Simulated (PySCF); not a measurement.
# Nb⁺: excitation energy in x2c-QZVPPall

Aim: the excitation energy of niobium from differences of total energies, at each level of theory, and how far each lands from the tabulated value where there is one.

Method: unrestricted determinants in a Gaussian basis, no spin-orbit coupling in the energies. Code: PySCF 2.14.0.

## Step 1: What is computed

| Quantity | Value |
| --- | --- |
| Element | niobium (Z = 41) |
| Basis | x2c-QZVPPall (13s8p7d3f2g, 111 functions) |
| Hamiltonian | scalar relativity by spin-free X2C-1e |
| State 1 | Nb⁺: [Kr] 4d3 5p1, one real determinant (an excited configuration) |
| Needed too, but not shown | Nb⁺ [Kr] 4d4 (5D) |
| Methods | UHF, LDA, PBE, PBE0, r2SCAN, TPSSh, TPSS, M06, MP2 |
| Core shells frozen in the correlated runs | valence: [Kr]; valence and next inner shell: [Ar] 3d10 (for Nb⁺) |

Outer shells as boxes (Hund's rule):

Nb+ [Kr] 4d3 5p1
```
[Kr] core
4d [↑ ][↑ ][↑ ][  ][  ]
5p [↑ ][  ][  ]
```

The runs were made by one driver on top of PySCF. The scripts below give each run's settings (the driver also hands on starting orbitals that pick excited configurations), and the logs come from the driver's own runs. The driver starts from symmetry-adapted Hartree-Fock orbitals, holds the occupation by maximum overlap and uses a logarithmic radial grid for functionals, so a plain start would take other cycles.

The integrals over 111 functions and the set-up took 2.4 s of CPU time.

## Step 2: Nb⁺ [Kr] 4d3 5p1

UHF:

input.py

```python
from pyscf import gto, scf, dft, mp, cc
import basis_set_exchange as bse
mol = gto.M(atom="Nb 0 0 0", charge=1, spin=4, symmetry="D2h",
            basis=gto.basis.parse(bse.get_basis("x2c-QZVPPall", elements=["Nb"], fmt="nwchem")),
            nucmod="G")
mf = scf.UHF(mol).sfx2c1e()
mf.irrep_nelec = {'Ag': (6, 6), 'B1g': (2, 1), 'B2g': (2, 1), 'B3g': (2, 1), 'B1u': (3, 3), 'B2u': (4, 3), 'B3u': (3, 3)}
mf.kernel()
```

What it wrote:

```text
damping factor = 0
level_shift factor = 0
DIIS = <class 'pyscf.scf.diis.CDIIS'>
diis_start_cycle = 1
diis_space = 10
diis_damp = 0
SCF conv_tol = 1e-09
SCF conv_tol_grad = None
number electrons alpha = 22  beta = 18
cycle= 1 E= -3816.9135789894  delta_E= -0.00714  |g|= 0.0302  |ddm|= 0.0434
cycle= 2 E= -3816.91391142502  delta_E= -0.000332  |g|= 0.007  |ddm|= 0.0103
cycle= 3 E= -3816.91393095963  delta_E= -1.95e-05  |g|= 0.000767  |ddm|= 0.00376
cycle= 4 E= -3816.91393110497  delta_E= -1.45e-07  |g|= 0.000215  |ddm|= 0.000482
cycle= 5 E= -3816.91393113575  delta_E= -3.08e-08  |g|= 3.93e-05  |ddm|= 0.000372
cycle= 6 E= -3816.91393113814  delta_E= -2.39e-09  |g|= 9.31e-06  |ddm|= 0.000144
cycle= 7 E= -3816.91393113835  delta_E= -2.08e-10  |g|= 1.72e-06  |ddm|= 5.22e-05
converged SCF energy = -3816.91393113835  <S^2> = 6.0050352  2S+1 = 5.0020137
```

It used 3.2 s of CPU time after the integrals (shared host).

Orbital energies by shell (radii are means over both spins):

| shell | electrons | mean orbital energy (eV) | spread (eV) | rms radius (bohr) |
| --- | --- | --- | --- | --- |
| 1s β | 1 | -19098.0 | 0 | 0.0415 |
| 1s α | 1 | -19098.0 | 0 | 0.0415 |
| 2s α | 1 | -2754.7 | 0 | 0.171 |
| 2s β | 1 | -2754.2 | 0 | 0.171 |
| 2p α | 3 | -2455.2 | 0.021 | 0.152 |
| 2p β | 3 | -2454.7 | 0.035 | 0.152 |
| 3s α | 1 | -500.70 | 0 | 0.471 |
| 3s β | 1 | -500.42 | 0 | 0.471 |
| 3p α | 3 | -399.94 | 0.017 | 0.478 |
| 3p β | 3 | -399.59 | 0.089 | 0.478 |
| 3d α | 5 | -235.07 | 0.883 | 0.473 |
| 3d β | 5 | -234.24 | 0.255 | 0.473 |
| 4s α | 1 | -85.163 | 0 | 1.24 |
| 4s β | 1 | -81.533 | 0 | 1.24 |
| 4p α | 3 | -56.512 | 0.028 | 1.39 |
| 4p β | 3 | -51.490 | 0.290 | 1.39 |
| 4d α | 3 | -18.679 | 0.162 | 2.04 |
| 5p α | 1 | -9.207 | 0 | 4.48 |

⟨S²⟩ = 6.005, ⟨L²⟩ = 14.06.

Spin-orbit constants on these orbitals (cm⁻¹; bare nucleus, screened nucleus, mean field): 4d 774.2, 585.4, n/a; 5p 765.7, 728.3, n/a. To first order in LS coupling the lowest level has J = 2 and lies 0.193 eV below the centre of the term.

⟨L²⟩ = 14.06 against 20 for a pure G term, so this real determinant mixes terms.

LDA:

input.py differs from the last one in:

```diff
@@ -5,3 +5,3 @@
             nucmod="G")
-mf = scf.UHF(mol).sfx2c1e()
+mf = dft.UKS(mol, xc="LDA,VWN").sfx2c1e()
 mf.irrep_nelec = {'Ag': (6, 6), 'B1g': (2, 1), 'B2g': (2, 1), 'B3g': (2, 1), 'B1u': (3, 3), 'B2u': (4, 3), 'B3u': (3, 3)}
```

What it wrote:

```text
damping factor = 0
level_shift factor = 0
DIIS = <class 'pyscf.scf.diis.CDIIS'>
diis_start_cycle = 1
diis_space = 10
diis_damp = 0
SCF conv_tol = 1e-09
SCF conv_tol_grad = None
number electrons alpha = 22  beta = 18
XC functionals = LDA,VWN
    P. A. M. Dirac.,  Math. Proc. Cambridge Philos. Soc. 26, 376 (1930)
    F. Bloch.,  Z. Phys. 57, 545 (1929)
    S. H. Vosko, L. Wilk, and M. Nusair.,  Can. J. Phys. 58, 1200 (1980)
cycle= 1 E= -3814.36462550104  delta_E= -0.0327  |g|= 0.0878  |ddm|= 0.267
cycle= 2 E= -3814.36487108926  delta_E= -0.000246  |g|= 0.0408  |ddm|= 0.0251
cycle= 3 E= -3814.36494135267  delta_E= -7.03e-05  |g|= 0.00391  |ddm|= 0.00948
cycle= 4 E= -3814.36494298175  delta_E= -1.63e-06  |g|= 0.00163  |ddm|= 0.00344
cycle= 5 E= -3814.36494367327  delta_E= -6.92e-07  |g|= 4.05e-05  |ddm|= 0.00123
cycle= 6 E= -3814.36494367395  delta_E= -6.73e-10  |g|= 2.89e-06  |ddm|= 5.35e-05
converged SCF energy = -3814.36494367395  <S^2> = 6.0003661  2S+1 = 5.0001464
```

It used 2.1 s of CPU time after the integrals (shared host).

PBE:

input.py differs from the last one in:

```diff
@@ -5,3 +5,3 @@
             nucmod="G")
-mf = dft.UKS(mol, xc="LDA,VWN").sfx2c1e()
+mf = dft.UKS(mol, xc="PBE").sfx2c1e()
 mf.irrep_nelec = {'Ag': (6, 6), 'B1g': (2, 1), 'B2g': (2, 1), 'B3g': (2, 1), 'B1u': (3, 3), 'B2u': (4, 3), 'B3u': (3, 3)}
```

What it wrote:

```text
damping factor = 0
level_shift factor = 0
DIIS = <class 'pyscf.scf.diis.CDIIS'>
diis_start_cycle = 1
diis_space = 10
diis_damp = 0
SCF conv_tol = 1e-09
SCF conv_tol_grad = None
number electrons alpha = 22  beta = 18
XC functionals = PBE
    J. P. Perdew, K. Burke, and M. Ernzerhof.,  Phys. Rev. Lett. 77, 3865 (1996)
    J. P. Perdew, K. Burke, and M. Ernzerhof.,  Phys. Rev. Lett. 78, 1396 (1997)
    J. P. Perdew, K. Burke, and M. Ernzerhof.,  Phys. Rev. Lett. 77, 3865 (1996)
    J. P. Perdew, K. Burke, and M. Ernzerhof.,  Phys. Rev. Lett. 78, 1396 (1997)
cycle= 1 E= -3818.58151788  delta_E= -0.0213  |g|= 0.046  |ddm|= 0.225
cycle= 2 E= -3818.58166865908  delta_E= -0.000151  |g|= 0.0197  |ddm|= 0.0259
cycle= 3 E= -3818.58169531556  delta_E= -2.67e-05  |g|= 0.000733  |ddm|= 0.00828
cycle= 4 E= -3818.58169542736  delta_E= -1.12e-07  |g|= 0.000606  |ddm|= 0.00128
cycle= 5 E= -3818.58169551409  delta_E= -8.67e-08  |g|= 5.41e-05  |ddm|= 0.000541
cycle= 6 E= -3818.58169551505  delta_E= -9.64e-10  |g|= 4.25e-06  |ddm|= 0.00011
converged SCF energy = -3818.58169551505  <S^2> = 6.0008569  2S+1 = 5.0003427
```

It used 3.2 s of CPU time after the integrals (shared host).

PBE0:

input.py differs from the last one in:

```diff
@@ -5,3 +5,3 @@
             nucmod="G")
-mf = dft.UKS(mol, xc="PBE").sfx2c1e()
+mf = dft.UKS(mol, xc="PBE0").sfx2c1e()
 mf.irrep_nelec = {'Ag': (6, 6), 'B1g': (2, 1), 'B2g': (2, 1), 'B3g': (2, 1), 'B1u': (3, 3), 'B2u': (4, 3), 'B3u': (3, 3)}
```

What it wrote:

```text
damping factor = 0
level_shift factor = 0
DIIS = <class 'pyscf.scf.diis.CDIIS'>
diis_start_cycle = 1
diis_space = 10
diis_damp = 0
SCF conv_tol = 1e-09
SCF conv_tol_grad = None
number electrons alpha = 22  beta = 18
XC functionals = PBE0
    C. Adamo and V. Barone.,  J. Chem. Phys. 110, 6158 (1999)
    M. Ernzerhof and G. E. Scuseria.,  J. Chem. Phys. 110, 5029 (1999)
cycle= 1 E= -3818.65633176044  delta_E= -0.0129  |g|= 0.0282  |ddm|= 0.161
cycle= 2 E= -3818.65648278151  delta_E= -0.000151  |g|= 0.0081  |ddm|= 0.0264
cycle= 3 E= -3818.65649847242  delta_E= -1.57e-05  |g|= 0.00228  |ddm|= 0.0106
cycle= 4 E= -3818.65649980697  delta_E= -1.33e-06  |g|= 0.00102  |ddm|= 0.0023
cycle= 5 E= -3818.65650003489  delta_E= -2.28e-07  |g|= 6.08e-05  |ddm|= 0.00145
cycle= 6 E= -3818.65650004039  delta_E= -5.5e-09  |g|= 5.7e-06  |ddm|= 0.00033
cycle= 7 E= -3818.65650004042  delta_E= -3.18e-11  |g|= 5.61e-07  |ddm|= 2.43e-05
converged SCF energy = -3818.65650004042  <S^2> = 6.001486  2S+1 = 5.0005944
```

CPU time 5 s on a shared host, the integrals not counted.

r2SCAN:

input.py differs from the last one in:

```diff
@@ -5,3 +5,3 @@
             nucmod="G")
-mf = dft.UKS(mol, xc="PBE0").sfx2c1e()
+mf = dft.UKS(mol, xc="R2SCAN").sfx2c1e()
 mf.irrep_nelec = {'Ag': (6, 6), 'B1g': (2, 1), 'B2g': (2, 1), 'B3g': (2, 1), 'B1u': (3, 3), 'B2u': (4, 3), 'B3u': (3, 3)}
```

What it wrote:

```text
damping factor = 0
level_shift factor = 0
DIIS = <class 'pyscf.scf.diis.CDIIS'>
diis_start_cycle = 1
diis_space = 10
diis_damp = 0
SCF conv_tol = 1e-09
SCF conv_tol_grad = None
number electrons alpha = 22  beta = 18
XC functionals = R2SCAN
    J. W. Furness, A. D. Kaplan, J. Ning, J. P. Perdew, and J. Sun.,  J. Phys. Chem. Lett. 11, 8208-8215 (2020)
    J. W. Furness, A. D. Kaplan, J. Ning, J. P. Perdew, and J. Sun.,  J. Phys. Chem. Lett. 11, 9248-9248 (2020)
    J. W. Furness, A. D. Kaplan, J. Ning, J. P. Perdew, and J. Sun.,  J. Phys. Chem. Lett. 11, 8208-8215 (2020)
    J. W. Furness, A. D. Kaplan, J. Ning, J. P. Perdew, and J. Sun.,  J. Phys. Chem. Lett. 11, 9248-9248 (2020)
cycle= 1 E= -3818.97266179801  delta_E= -0.0145  |g|= 0.0374  |ddm|= 0.183
cycle= 2 E= -3818.97282449204  delta_E= -0.000163  |g|= 0.0142  |ddm|= 0.027
cycle= 3 E= -3818.97284190548  delta_E= -1.74e-05  |g|= 0.00081  |ddm|= 0.00831
cycle= 4 E= -3818.97284236851  delta_E= -4.63e-07  |g|= 0.000625  |ddm|= 0.00221
cycle= 5 E= -3818.97284245559  delta_E= -8.71e-08  |g|= 9.47e-05  |ddm|= 0.00065
cycle= 6 E= -3818.97284246007  delta_E= -4.48e-09  |g|= 6.29e-06  |ddm|= 0.000203
cycle= 7 E= -3818.97284246011  delta_E= -4.18e-11  |g|= 8.1e-07  |ddm|= 2.63e-05
converged SCF energy = -3818.97284246011  <S^2> = 6.0022536  2S+1 = 5.0009013
```

CPU time 8.9 s on a shared host, the integrals not counted.

TPSSh:

input.py differs from the last one in:

```diff
@@ -5,3 +5,3 @@
             nucmod="G")
-mf = dft.UKS(mol, xc="R2SCAN").sfx2c1e()
+mf = dft.UKS(mol, xc="TPSSH").sfx2c1e()
 mf.irrep_nelec = {'Ag': (6, 6), 'B1g': (2, 1), 'B2g': (2, 1), 'B3g': (2, 1), 'B1u': (3, 3), 'B2u': (4, 3), 'B3u': (3, 3)}
```

What it wrote:

```text
damping factor = 0
level_shift factor = 0
DIIS = <class 'pyscf.scf.diis.CDIIS'>
diis_start_cycle = 1
diis_space = 10
diis_damp = 0
SCF conv_tol = 1e-09
SCF conv_tol_grad = None
number electrons alpha = 22  beta = 18
XC functionals = TPSSH
    V. N. Staroverov, G. E. Scuseria, J. Tao, and J. P. Perdew.,  J. Chem. Phys. 119, 12129 (2003)
cycle= 1 E= -3818.83076119836  delta_E= -0.0136  |g|= 0.0521  |ddm|= 0.188
cycle= 2 E= -3818.83096799604  delta_E= -0.000207  |g|= 0.0219  |ddm|= 0.0288
cycle= 3 E= -3818.83099431385  delta_E= -2.63e-05  |g|= 0.000913  |ddm|= 0.00832
cycle= 4 E= -3818.83099479428  delta_E= -4.8e-07  |g|= 0.000419  |ddm|= 0.00312
cycle= 5 E= -3818.83099484439  delta_E= -5.01e-08  |g|= 0.000161  |ddm|= 0.000496
cycle= 6 E= -3818.83099485115  delta_E= -6.76e-09  |g|= 5.14e-06  |ddm|= 0.000262
cycle= 7 E= -3818.83099485117  delta_E= -1.77e-11  |g|= 7.28e-07  |ddm|= 1.87e-05
converged SCF energy = -3818.83099485117  <S^2> = 6.0013781  2S+1 = 5.0005512
```

It used 10 s of CPU time after the integrals (shared host).

TPSS:

input.py differs from the last one in:

```diff
@@ -5,3 +5,3 @@
             nucmod="G")
-mf = dft.UKS(mol, xc="TPSSH").sfx2c1e()
+mf = dft.UKS(mol, xc="TPSS").sfx2c1e()
 mf.irrep_nelec = {'Ag': (6, 6), 'B1g': (2, 1), 'B2g': (2, 1), 'B3g': (2, 1), 'B1u': (3, 3), 'B2u': (4, 3), 'B3u': (3, 3)}
```

What it wrote:

```text
damping factor = 0
level_shift factor = 0
DIIS = <class 'pyscf.scf.diis.CDIIS'>
diis_start_cycle = 1
diis_space = 10
diis_damp = 0
SCF conv_tol = 1e-09
SCF conv_tol_grad = None
number electrons alpha = 22  beta = 18
XC functionals = TPSS
    J. Tao, J. P. Perdew, V. N. Staroverov, and G. E. Scuseria.,  Phys. Rev. Lett. 91, 146401 (2003)
    J. P. Perdew, J. Tao, V. N. Staroverov, and G. E. Scuseria.,  J. Chem. Phys. 120, 6898 (2004)
    J. Tao, J. P. Perdew, V. N. Staroverov, and G. E. Scuseria.,  Phys. Rev. Lett. 91, 146401 (2003)
    J. P. Perdew, J. Tao, V. N. Staroverov, and G. E. Scuseria.,  J. Chem. Phys. 120, 6898 (2004)
cycle= 1 E= -3818.82504418633  delta_E= -0.0163  |g|= 0.0634  |ddm|= 0.212
cycle= 2 E= -3818.82527777417  delta_E= -0.000234  |g|= 0.0302  |ddm|= 0.031
cycle= 3 E= -3818.82532109249  delta_E= -4.33e-05  |g|= 0.00146  |ddm|= 0.00867
cycle= 4 E= -3818.82532154152  delta_E= -4.49e-07  |g|= 0.000916  |ddm|= 0.00313
cycle= 5 E= -3818.82532175518  delta_E= -2.14e-07  |g|= 0.000127  |ddm|= 0.00069
cycle= 6 E= -3818.82532176013  delta_E= -4.95e-09  |g|= 5.1e-06  |ddm|= 0.000264
cycle= 7 E= -3818.82532176015  delta_E= -1.27e-11  |g|= 5.74e-07  |ddm|= 1.05e-05
converged SCF energy = -3818.82532176015  <S^2> = 6.0011601  2S+1 = 5.000464
```

It used 9.1 s of CPU time after the integrals (shared host).

M06:

input.py differs from the last one in:

```diff
@@ -5,3 +5,3 @@
             nucmod="G")
-mf = dft.UKS(mol, xc="TPSS").sfx2c1e()
+mf = dft.UKS(mol, xc="M06").sfx2c1e()
 mf.irrep_nelec = {'Ag': (6, 6), 'B1g': (2, 1), 'B2g': (2, 1), 'B3g': (2, 1), 'B1u': (3, 3), 'B2u': (4, 3), 'B3u': (3, 3)}
```

What it wrote:

```text
damping factor = 0
level_shift factor = 0
DIIS = <class 'pyscf.scf.diis.CDIIS'>
diis_start_cycle = 1
diis_space = 10
diis_damp = 0
SCF conv_tol = 1e-09
SCF conv_tol_grad = None
number electrons alpha = 22  beta = 18
XC functionals = M06
    Y. Zhao and D. G. Truhlar.,  Theor. Chem. Acc. 120, 215 (2008)
    Y. Zhao and D. G. Truhlar.,  Theor. Chem. Acc. 120, 215 (2008)
cycle= 1 E= -3818.97474296731  delta_E= -0.00907  |g|= 0.0291  |ddm|= 0.166
cycle= 2 E= -3818.97486145156  delta_E= -0.000118  |g|= 0.00832  |ddm|= 0.0302
cycle= 3 E= -3818.97487503116  delta_E= -1.36e-05  |g|= 0.00198  |ddm|= 0.00871
cycle= 4 E= -3818.97487593755  delta_E= -9.06e-07  |g|= 0.000925  |ddm|= 0.00217
cycle= 5 E= -3818.97487609562  delta_E= -1.58e-07  |g|= 3.22e-05  |ddm|= 0.00109
cycle= 6 E= -3818.97487609694  delta_E= -1.32e-09  |g|= 4.33e-06  |ddm|= 0.00018
cycle= 7 E= -3818.97487609695  delta_E= -1.05e-11  |g|= 4.81e-07  |ddm|= 1.82e-05
converged SCF energy = -3818.97487609695  <S^2> = 6.0005779  2S+1 = 5.0002311
```

It used 10 s of CPU time after the integrals (shared host).

MP2 (valence):

input.py differs from the last one in:

```diff
@@ -5,4 +5,5 @@
             nucmod="G")
-mf = dft.UKS(mol, xc="M06").sfx2c1e()
+mf = scf.UHF(mol).sfx2c1e()
 mf.irrep_nelec = {'Ag': (6, 6), 'B1g': (2, 1), 'B2g': (2, 1), 'B3g': (2, 1), 'B1u': (3, 3), 'B2u': (4, 3), 'B3u': (3, 3)}
 mf.kernel()
+mp.UMP2(mf, frozen=18).kernel()
```

No log was kept for this step.

CPU time 0.29 s on a shared host, the integrals not counted.

With 4 electrons correlated, the MP2 correlation energy is -0.02567 hartree (-0.02567 same spin, 0.00000 opposite spin); the SCS form gives -0.00856. Largest pairs of shells: 4d-4d -0.0159, 4d-5p -0.0098, 5p-5p 0.0000.

## Step 3: Nb⁺ [Kr] 4d3 5p1, continued

MP2 (valence and next inner shell):

Changes to input.py since step 2:

```diff
@@ -8,2 +8,2 @@
 mf.kernel()
-mp.UMP2(mf, frozen=18).kernel()
+mp.UMP2(mf, frozen=14).kernel()
```

This step left no log, only its results.

It used 1.2 s of CPU time after the integrals (shared host).

With 12 electrons correlated, the MP2 correlation energy is -0.29643 hartree (-0.09306 same spin, -0.20337 opposite spin); the SCS form gives -0.27507. Largest pairs of shells: 4p-4p -0.1051, 4p-4d -0.0984, 4s-4p -0.0372, 4d-4d -0.0159, 4s-4d -0.0137.

Radial density 4πr²ρ of Nb⁺ at UHF, without picture-change correction:

| r (bohr) | density | spin density |
| --- | --- | --- |
| 0.000562 | 0.391 | 0.000 |
| 0.000945 | 0.952 | 0.000 |
| 0.00159 | 2.27 | 0.000 |
| 0.00267 | 5.26 | 0.000 |
| 0.00450 | 11.5 | -0.001 |
| 0.00757 | 23.0 | -0.001 |
| 0.0127 | 39.1 | -0.002 |
| 0.0214 | 51.3 | -0.002 |
| 0.0360 | 47.7 | -0.002 |
| 0.0606 | 45.1 | 0.001 |
| 0.102 | 62.8 | 0.039 |
| 0.171 | 47.5 | 0.212 |
| 0.288 | 43.9 | 0.354 |
| 0.485 | 35.5 | 0.032 |
| 0.816 | 10.5 | 0.473 |
| 1.37 | 8.36 | 1.798 |
| 2.31 | 1.78 | 1.138 |
| 3.88 | 0.403 | 0.399 |
| 6.53 | 0.0746 | 0.075 |
| 11.0 | 0.000493 | 0.000 |

## Step 4: Differences of total energies

Excitation energy: Nb⁺ [Kr] 4d4 (5D) → Nb⁺ [Kr] 4d3 5p1 (high-spin determinant).

| method | value (eV) |
| --- | --- |
| UHF | 3.925 |
| LDA | 4.592 |
| PBE | 4.446 |
| PBE0 | 4.440 |
| TPSSh | 4.338 |
| TPSS | 4.332 |
| M06 | 4.358 |
| MP2 (valence) | 4.222 |
| SCS-MP2 (valence) | 4.024 |
| MP2 (valence and next inner shell) | 4.513 |
| SCS-MP2 (valence and next inner shell) | 4.316 |

A first-order spin-orbit estimate (lowest level to lowest level, LS coupling) adds -0.096 eV. The determinant of Nb+ mixes LS terms, which raises its energy at the Hartree-Fock and MP2 levels.

The differences also use runs on Nb⁺ [Kr] 4d4 (5D), which are not shown here.

## Step 5: Summary of results

| quantity | value |
| --- | --- |
| excitation energy, Nb⁺ → [Kr] 4d3 5p1 | UHF 3.925, MP2 (valence and next inner shell) 4.513 eV |

In words: The methods span 0.667 eV, from UHF (3.925) to LDA (4.592). No reference value is at hand in this session. All values hold for this basis alone; no basis-set limit was taken.
